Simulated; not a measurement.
# CuPdS2 (NaFeO2 type): one cell under locks on the spin (series 3), part 2 of 4

Aim: hold or release the moments of CuPdS2 (NaFeO2 type) in several ways at one fixed cell, and compare the energies. Cell and atoms stay fixed. This structure was made by substitution into a known type, so it needn't be the compound's stable form.

DFT LDA+U (U = 2 eV, J = 0.7 eV on Cu d, Pd d), plane waves, PAW. The steps go on from the part before.

### Step 4. Site moments held (series factor 0.3; the input gives the size)

File input.yaml:

```yaml
crystal:
  lattice:
    - [1.81807353, 1.04966524, 6.60030067]
    - [-1.81807353, 1.04966524, 6.60030067]
    - [0.0, -2.09933048, 6.60030067]
  atoms:
    - { symbol: Cu, position: [0.5, 0.5, 0.5], spin: 0.3 }
    - { symbol: Pd, position: [0.0, 0.0, 0.0], spin: 0.6 }
    - { symbol: S, position: [0.2667, 0.2667, 0.2667] }
    - { symbol: S, position: [0.7333, 0.7333, 0.7333] }
basis:
  ecutwfc: 420
  ecutrho_ratio: 4
kpoints:
  mp_grid: { grid: [6, 6, 6] }
hamiltonian:
  xc: lda
  hubbard:
    sites:
      - { site: 0, l: d, u: 2.0, j: 0.7 }
      - { site: 1, l: d, u: 2.0, j: 0.7 }
scf:
  occupations: { method: gaussian, width: 0.05 }
  lower_state_search: "off"
  max_iter: 150
output:
  forces: true
  stress: true
  eigenvalues: true
  populations: true
  hubbard: { sites: [{ site: 0, l: d }, { site: 1, l: d }] }
magnetization:
  spin_polarized: true
  spin_locking: { lock_spins: true }
```

The lock stays on to the end, so the result is a constrained state unless its moments die out.

Command:

```console
$ dft run input.yaml --threads 2 --pin off --max-ram 3072MiB --backend cpu --events-out ev --progress --plain --runs-dir out
```

Output, shortened:

```text
Warning: output.stress: scf.convergence.dr2_threshold = 1e-7 eV (the SCF's general default) is looser than the 4e-10 eV advised for a printed stress (1e-10 eV for each atom of the cell: 4). What an SCF threshold leaves in a stress goes as its square root, and in the free energy as the [...]
Warning: output.stress: the lock of the moments that magnetization.spin_locking holds to the close lets an SCF meet its threshold on dr2 anywhere within the lock's freeze window, and the stress can move with the moments there: no threshold on dr2 bounds that. The window is the square root [...]
Warning: RAYON_NUM_THREADS=2 ignored (pool sized by the plan → 2); use --threads N
[...]
  Cu0 d_3D: site group D3d (-3m)
  Cu0 d_3D up     Tr n = 4.9686  λ = 0.987 0.987 0.997 0.999 0.999  [2× xz 0.41 Eg(1.00) | z2 1.00 A1g(1.00) | 2× x2-y2 0.41 Eg(1.00)]
  Cu0 d_3D dn     Tr n = 4.8480  λ = 0.942 0.942 0.980 0.991 0.991  [2× xz 0.39 Eg(1.00) | z2 1.00 A1g(1.00) | 2× x2-y2 0.39 Eg(1.00)]
  Pd1 d_4D: site group D3d (-3m)
  Pd1 d_4D up     Tr n = 4.7123  λ = 0.872 0.872 0.989 0.990 0.990  [2× xz 0.32 (Eg 1.00) Eg(1.00) | z2 1.00 (T2g 1.00) A1g(1.00) | 2× x2-y2 0.32 (T2g 1.00) Eg(1.00)]
  Pd1 d_4D dn     Tr n = 4.2089  λ = 0.632 0.632 0.981 0.981 0.982  [2× xz 0.33 (Eg 1.00) Eg(1.00) | 2× x2-y2 0.33 (T2g 1.00) Eg(1.00) | z2 1.00 (T2g 1.00) A1g(1.00)]
  Tr n, λ and their labels are of the run-group-symmetrised matrices; stabiliser: 12 of 24 elements of G0×{1,Θ} (closed), max defect 1.7e-15 at τ = 7.0e-5
```

Wall time 25 s (2 threads of Arm Neoverse N1, shared host); peak memory 0.46 GiB.

It ends with no gap, pressure -13.9 GPa, moments in spheres Cu 0.30; Pd 0.60 μB, largest force component 0.54 eV/Å, 12 symmetry operations imposed.

How the shells are filled (orbitals counted by the eigenvalues of the occupation matrices):

```
         shell  channel  electrons  over 0.8  0.2 to 0.8  under 0.2
Cu 3d (atom 1)       up       4.97         5           0          0
Cu 3d (atom 1)     down       4.85         5           0          0
Pd 4d (atom 2)       up       4.71         5           0          0
Pd 4d (atom 2)     down       4.21         3           2          0
```

(Continued in part 3 of 4.)
